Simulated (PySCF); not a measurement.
# H₄PtO₄ (-2): ligand-field states, spin distribution, part 2 of 2

PySCF 2.14.0. Atoms count from 0. The steps go on from the part before.

## 7. Spin distribution: unrestricted DFT, spin states

The job: settings as JSON, then the geometry in Å.

```
{"job": {"kind": "spin", "xc": "PBE0"}, "charge": -2, "metal": "Pt", "open_shell": "d8"}
Pt     0.000000     0.000000     0.000000
O      2.030801    -0.000242    -0.002165
H      2.267215     0.930309    -0.023318
O     -2.030801     0.000242    -0.002165
H     -2.267215    -0.930309    -0.023318
O     -0.000242     2.031602     0.005631
H     -0.925290     2.262178    -0.106041
O      0.000242    -2.031602     0.005631
H      0.925290    -2.262178    -0.106041
```

Level: unrestricted DFT energies of the spin multiplicities at one geometry, beside CASSCF and NEVPT2 of the metal shell.

Log:

```text
multiplicity 3
final grid: 81912 points
cycle   1  E = -18717.5085530144  dE = -6.903e-02  |g| = 2.406e-01  |ddm| = 5.684e-01
cycle   2  E = -18717.5104666733  dE = -1.914e-03  |g| = 1.597e-01  |ddm| = 1.870e-01
cycle   3  E = -18717.5121073468  dE = -1.641e-03  |g| = 6.280e-02  |ddm| = 1.197e-01
cycle   4  E = -18717.5133187471  dE = -1.211e-03  |g| = 6.321e-03  |ddm| = 5.481e-02
cycle   5  E = -18717.5133417527  dE = -2.301e-05  |g| = 4.792e-03  |ddm| = 1.281e-02
cycle   6  E = -18717.5133523911  dE = -1.064e-05  |g| = 6.250e-04  |ddm| = 5.609e-03
cycle   7  E = -18717.5133529060  dE = -5.149e-07  |g| = 2.409e-04  |ddm| = 1.864e-03
converged SCF energy = -18717.5133529060
multiplicity 1
final grid: 81912 points
cycle   1  E = -18717.6411968009  dE = -7.422e-02  |g| = 2.701e-01  |ddm| = 5.552e-01
cycle   2  E = -18717.6319804836  dE =  9.216e-03  |g| = 2.822e-01  |ddm| = 2.709e-01
cycle   3  E = -18717.6439095240  dE = -1.193e-02  |g| = 1.211e-01  |ddm| = 2.425e-01
cycle   4  E = -18717.6488773888  dE = -4.968e-03  |g| = 6.919e-03  |ddm| = 9.566e-02
cycle   5  E = -18717.6488946736  dE = -1.728e-05  |g| = 5.175e-03  |ddm| = 1.125e-02
cycle   6  E = -18717.6489041707  dE = -9.497e-06  |g| = 5.534e-04  |ddm| = 4.933e-03
cycle   7  E = -18717.6489043464  dE = -1.757e-07  |g| = 6.891e-05  |ddm| = 7.940e-04
converged SCF energy = -18717.6489043464
```

Wall time 26 s (1 thread of Arm Neoverse V2, shared host); peak memory 0.68 GiB.

## 8. Ligand-field states: state-averaged CASSCF (basis x2c-TZVPall) in water

Settings changed since step 7:

```diff
@@ -1,2 +1,2 @@
-{"job": {"kind": "spin", "xc": "PBE0"}, "charge": -2, "metal": "Pt", "open_shell": "d8"}
+{"job": {"kind": "lf", "basis": "x2c-TZVPall", "nevpt": true, "solvent": "water"}, "charge": -2, "metal": "Pt", "open_shell": "d8"}
 Pt     0.000000     0.000000     0.000000
```

Level: state-averaged CASSCF of the metal d shell, SC-NEVPT2 on the averaged canonical orbitals, state-interaction spin-orbit coupling.

Log:

```text
basis functions 229, electrons 116, active (8e, 5o)
stage 1: DIIS on the effective Fock matrix, level shift 0.30
cycle   1  E = -18706.9922041898  dE = -1.871e+04  max|g| = 3.785e+00
cycle   2  E = -18711.7789910164  dE = -4.787e+00  max|g| = 1.991e+00
cycle   3  E = -18713.4819730296  dE = -1.703e+00  max|g| = 1.764e+00
cycle   4  E = -18715.0629846876  dE = -1.581e+00  max|g| = 4.415e-01
cycle   5  E = -18715.1579691620  dE = -9.498e-02  max|g| = 1.632e-01
cycle   6  E = -18715.1785217980  dE = -2.055e-02  max|g| = 1.180e-01
cycle   7  E = -18715.1875570065  dE = -9.035e-03  max|g| = 6.816e-02
cycle   8  E = -18715.1902896918  dE = -2.733e-03  max|g| = 4.034e-02
cycle   9  E = -18715.1911587573  dE = -8.691e-04  max|g| = 2.257e-02
cycle  10  E = -18715.1914696817  dE = -3.109e-04  max|g| = 1.075e-02
cycle  11  E = -18715.1915816816  dE = -1.120e-04  max|g| = 5.188e-03
cycle  12  E = -18715.1916108006  dE = -2.912e-05  max|g| = 2.290e-03
cycle  13  E = -18715.1916176246  dE = -6.824e-06  max|g| = 1.120e-03
cycle  14  E = -18715.1916192530  dE = -1.628e-06  max|g| = 5.410e-04
cycle  15  E = -18715.1916196717  dE = -4.187e-07  max|g| = 2.619e-04
cycle  16  E = -18715.1916198503  dE = -1.786e-07  max|g| = 1.901e-04
cycle  17  E = -18715.1916199222  dE = -7.196e-08  max|g| = 1.509e-04
cycle  18  E = -18715.1916199572  dE = -3.498e-08  max|g| = 1.176e-04
cycle  19  E = -18715.1916199787  dE = -2.153e-08  max|g| = 8.308e-05
cycle  20  E = -18715.1916199902  dE = -1.141e-08  max|g| = 5.959e-05
cycle  21  E = -18715.1916199975  dE = -7.367e-09  max|g| = 3.635e-05
cycle  22  E = -18715.1916200000  dE = -2.463e-09  max|g| = 2.259e-05
cycle  23  E = -18715.1916200009  dE = -8.695e-10  max|g| = 1.302e-05
cycle  24  E = -18715.1916200013  dE = -4.366e-10  max|g| = 7.031e-06
converged average energy = -18715.1916200013

 mult deg   label        CASSCF/cm-1   NEVPT2/cm-1
   1   1   1A                  0.0           0.0
   3   1   3B              19954.0       25217.1
   3   1   3B              20004.8       25296.9
   3   1   3A              23731.1       29811.8
   1   1   1B              29668.3       33327.1
   1   1   1B              29733.7       33416.0
   3   1   3A              24497.5       33525.1
   1   1   1A              29811.7       35333.0
   1   1   1A              31370.3       38924.4
   3   1   3B              51101.4       60933.6
   3   1   3B              51144.3       61002.3
   3   1   3A              54560.3       62126.0
   3   1   3A              56326.1       69442.0
   1   1   1A              60067.2       69745.8
   1   1   1B              62955.7       71097.0
   1   1   1A              65393.2       71102.8
   1   1   1B              63012.7       71181.1
   1   1   1A              62195.3       71360.3
   3   1   3B              65847.7       74875.2
   3   1   3B              65889.9       74941.6
   1   1   1A              68542.6       77070.6
   1   1   1A              74861.9       82332.0
   1   1   1B              74034.0       82773.8
   1   1   1B              74090.3       82858.5
   1   1   1A              92020.6       98525.6

spin-orbit levels / cm-1
      0.00  x1  1A 0.95
  22635.84  x1  3B 0.42 3B 0.41 3A 0.15
  23004.33  x1  3B 0.47 3B 0.45 1A 0.06
  24119.72  x1  3B 0.76 3A 0.13 3A 0.06
  24179.98  x1  3B 0.76 3A 0.13 3A 0.06
  25979.47  x1  3B 0.38 3B 0.36 3A 0.24
  27153.95  x1  3B 0.44 3B 0.43 1A 0.12
  29734.44  x1  3A 0.32 3A 0.28 1B 0.25
  29786.46  x1  3A 0.31 3A 0.29 1B 0.24
  32827.75  x1  3A 0.79 3B 0.07 3B 0.06
  33584.22  x1  3A 0.55 3A 0.15 1B 0.13
  33631.48  x1  3A 0.53 3A 0.16 1B 0.13
  37305.52  x1  3A 0.75 3B 0.12 3B 0.12
  37605.51  x1  1A 0.93 3B 0.03
  38824.82  x1  3A 0.49 1B 0.39 3B 0.07
  38857.61  x1  3A 0.48 1B 0.39 3B 0.07
  41325.90  x1  1A 0.85 3B 0.06 3B 0.06
  57407.43  x1  3A 0.36 3B 0.30 3B 0.28
  59243.59  x1  3B 0.48 3A 0.40 3A 0.08
  59275.12  x1  3B 0.47 3A 0.40 3A 0.08
  60016.07  x1  3B 0.34 3B 0.33 3A 0.19
  61842.82  x1  3B 0.53 3B 0.45
  62402.04  x1  3B 0.39 3B 0.31 1A 0.25
  64988.70  x1  3A 0.46 3B 0.38 1B 0.07
  65011.19  x1  3A 0.46 3B 0.38 1B 0.07
  65684.84  x1  3A 0.56 3B 0.15 3B 0.15
  67973.70  x1  1A 0.33 3B 0.20 3B 0.20
  69495.06  x1  3A 0.53 1B 0.34 3A 0.06
  69523.38  x1  3A 0.53 1B 0.34 3A 0.06
  71824.30  x1  1A 0.52 3B 0.17 3B 0.16
```

Run time: 39 s. Hardware: 1 thread of Arm Neoverse V2, shared host; peak memory 0.8 GiB.

Warnings kept with the result: strongly covalent, metal-shell active space is small for this complex.

In short:

```tsv
quantity	value
spin-orbit constant ζ	4085 cm⁻¹
```

Powder susceptibility:

```tsv
T (K)	χT (cm³ K/mol)	μ(eff)
2	0.000	0.02
20	0.001	0.07
100	0.003	0.16
300	0.010	0.28
```

## 9. Ligand-field states: state-averaged CASSCF (avg hs) in water

Settings changed since step 8:

```diff
@@ -1,2 +1,2 @@
-{"job": {"kind": "lf", "basis": "x2c-TZVPall", "nevpt": true, "solvent": "water"}, "charge": -2, "metal": "Pt", "open_shell": "d8"}
+{"job": {"kind": "lf", "basis": {"metal": "x2c-TZVPall", "ligand": "x2c-SVPall"}, "nevpt": true, "solvent": "water", "avg": "hs"}, "charge": -2, "metal": "Pt", "open_shell": "d8"}
 Pt     0.000000     0.000000     0.000000
```

Method: state-averaged CASSCF of the metal d shell, SC-NEVPT2 on the averaged canonical orbitals, state-interaction spin-orbit coupling.

Log:

```text
basis functions 157, electrons 116, active (8e, 5o)
stage 1: DIIS on the effective Fock matrix, level shift 0.30
cycle   1  E = -18707.5507480951  dE = -1.871e+04  max|g| = 3.704e+00
cycle   2  E = -18711.8177271474  dE = -4.267e+00  max|g| = 1.968e+00
cycle   3  E = -18713.9569730399  dE = -2.139e+00  max|g| = 1.487e+00
cycle   4  E = -18714.7657346405  dE = -8.088e-01  max|g| = 2.726e-01
cycle   5  E = -18714.8145584877  dE = -4.882e-02  max|g| = 5.139e-02
cycle   6  E = -18714.8182732022  dE = -3.715e-03  max|g| = 2.404e-02
cycle   7  E = -18714.8190982959  dE = -8.251e-04  max|g| = 1.255e-02
cycle   8  E = -18714.8193943591  dE = -2.961e-04  max|g| = 7.123e-03
cycle   9  E = -18714.8194833568  dE = -8.900e-05  max|g| = 3.822e-03
cycle  10  E = -18714.8195137763  dE = -3.042e-05  max|g| = 2.910e-03
cycle  11  E = -18714.8195293757  dE = -1.560e-05  max|g| = 2.254e-03
cycle  12  E = -18714.8195372800  dE = -7.904e-06  max|g| = 1.775e-03
cycle  13  E = -18714.8195436526  dE = -6.373e-06  max|g| = 1.266e-03
cycle  14  E = -18714.8195474781  dE = -3.825e-06  max|g| = 8.636e-04
cycle  15  E = -18714.8195492846  dE = -1.807e-06  max|g| = 5.581e-04
cycle  16  E = -18714.8195500246  dE = -7.400e-07  max|g| = 3.581e-04
cycle  17  E = -18714.8195503454  dE = -3.208e-07  max|g| = 2.078e-04
cycle  18  E = -18714.8195504650  dE = -1.197e-07  max|g| = 1.106e-04
cycle  19  E = -18714.8195505024  dE = -3.732e-08  max|g| = 5.632e-05
cycle  20  E = -18714.8195505141  dE = -1.174e-08  max|g| = 2.756e-05
cycle  21  E = -18714.8195505177  dE = -3.598e-09  max|g| = 1.429e-05
cycle  22  E = -18714.8195505186  dE = -8.549e-10  max|g| = 7.291e-06
converged average energy = -18714.8195505186

 mult deg   label        CASSCF/cm-1   NEVPT2/cm-1
   1   1   1A                  0.0           0.0
   3   1   3B              20650.3       26618.8
   3   1   3B              20702.7       26699.1
   3   1   3A              24570.8       31192.6
   1   1   1B              30591.6       34925.0
   1   1   1B              30657.0       35013.5
   3   1   3A              25636.5       35279.7
   1   1   1A              30743.5       36774.1
   1   1   1A              32532.8       40751.7
   3   1   3B              52859.7       63944.2
   3   1   3B              52903.2       64012.8
   3   1   3A              56354.4       65261.9
   3   1   3A              58499.7       72810.4
   1   1   1A              62066.1       72910.2
   1   1   1B              64809.7       74198.3
   1   1   1B              64865.2       74281.3
   1   1   1A              64000.3       74387.1
   1   1   1A              67249.7       74400.1
   3   1   3B              68050.3       78473.8
   3   1   3B              68091.4       78537.9
   1   1   1A              70647.2       80502.7
   1   1   1A              77084.6       85746.4
   1   1   1B              76351.5       86444.2
   1   1   1B              76406.8       86527.3
   1   1   1A              94593.5      102538.8

spin-orbit levels / cm-1
      0.00  x1  1A 0.95
  23986.94  x1  3B 0.42 3B 0.41 3A 0.15
  24368.46  x1  3B 0.47 3B 0.45 1A 0.06
  25510.98  x1  3B 0.77 3A 0.13 3A 0.05
  25571.30  x1  3B 0.77 3A 0.13 3A 0.05
  27458.07  x1  3B 0.39 3B 0.37 3A 0.23
  28586.75  x1  3B 0.44 3B 0.43 1A 0.11
  31282.72  x1  3A 0.35 3A 0.26 1B 0.24
  31327.71  x1  3A 0.34 3A 0.27 1B 0.23
  34173.82  x1  3A 0.79 3B 0.07 3B 0.07
  35047.51  x1  3A 0.52 3A 0.16 1B 0.16
  35090.05  x1  3A 0.50 3A 0.17 1B 0.16
  38944.68  x1  3A 0.75 3B 0.12 3B 0.10
  39013.90  x1  1A 0.93 3B 0.04
  40460.14  x1  3A 0.50 1B 0.38 3B 0.07
  40491.31  x1  3A 0.49 1B 0.39 3B 0.07
  43096.47  x1  1A 0.86 3B 0.06 3B 0.06
  60423.66  x1  3A 0.35 3B 0.30 3B 0.29
  62322.90  x1  3B 0.49 3A 0.39 3A 0.07
  62356.40  x1  3B 0.48 3A 0.40 3A 0.07
  63118.61  x1  3B 0.34 3B 0.34 3A 0.18
  64787.76  x1  3B 0.52 3B 0.45
  65411.63  x1  3B 0.39 3B 0.32 1A 0.24
  68016.51  x1  3A 0.47 3B 0.38 1B 0.07
  68037.85  x1  3A 0.46 3B 0.38 1B 0.07
  68718.39  x1  3A 0.57 3B 0.15 3B 0.15
  71263.22  x1  1A 0.36 3B 0.20 3B 0.19
  72697.96  x1  3A 0.53 1B 0.35 3A 0.06
  72728.38  x1  3A 0.53 1B 0.35 3A 0.06
  75146.55  x1  1A 0.54 3B 0.16 3B 0.15
```

It took 18 s on 1 thread of Arm Neoverse V2, shared host; peak memory 0.56 GiB.

Warnings kept with the result: strongly covalent, metal-shell active space is small for this complex.

From this job:

```tsv
quantity	value
spin-orbit constant ζ	4103 cm⁻¹
```

Powder susceptibility:

```tsv
T (K)	χT (cm³ K/mol)	μ(eff)
2	0.000	0.02
20	0.001	0.07
100	0.003	0.16
300	0.010	0.28
```

## 10. Ligand field across the series

From the NEVPT2 states (cm⁻¹; the spread is that of the fitted one-electron ligand-field levels):

```tsv
step	setting	ground state	next state	orbital spread	Racah B	ζ	μ(eff), 300 K
3	as given	1A	3B at 26721	48138	687	4083	0.28
8	basis x2c-TZVPall	1A	3B at 25217	45845	676	4085	0.28
9	avg hs	1A	3B at 26619	47878	692	4103	0.28
```

## 11. What came out

The summary covers parts 1 to 2.

| quantity | value |
| --- | --- |
| rotational constants (main isotopes) | 3.51, 3.51, 1.75 GHz |
| spin-orbit constant ζ (step 3, state-averaged CASSCF in water) | 4083 cm⁻¹ |
| ground multiplicity, μ(eff) at 300 K (step 3, 4 donors at 2.03 Å) | 1, 0.28 μB |
| ground multiplicity, μ(eff) at 300 K (step 8, 4 donors at 2.03 Å) | 1, 0.28 μB |
| ground multiplicity, μ(eff) at 300 K (step 9, 4 donors at 2.03 Å) | 1, 0.28 μB |

**Reading.** Over 22 steps the energy fell by 0.642 eV; of the close pairs, Pt0–O5 changed most, 1.985 to 2.031 Å. No frequency check was run at this level, so the end point may be a saddle. In step 3, χT goes from 0.00 at 2 K to 0.01 cm³ K/mol at 300 K: the ground level is non-magnetic, and only a small temperature-independent term remains. The spread of the ligand-field levels runs from 45845 cm⁻¹ (basis x2c-TZVPall) to 48138 cm⁻¹ (as given); μ(eff) at 300 K: 0.28 μB. The bonding is strongly covalent, and an active space of the metal's shell alone is small for it, so these values are rough.
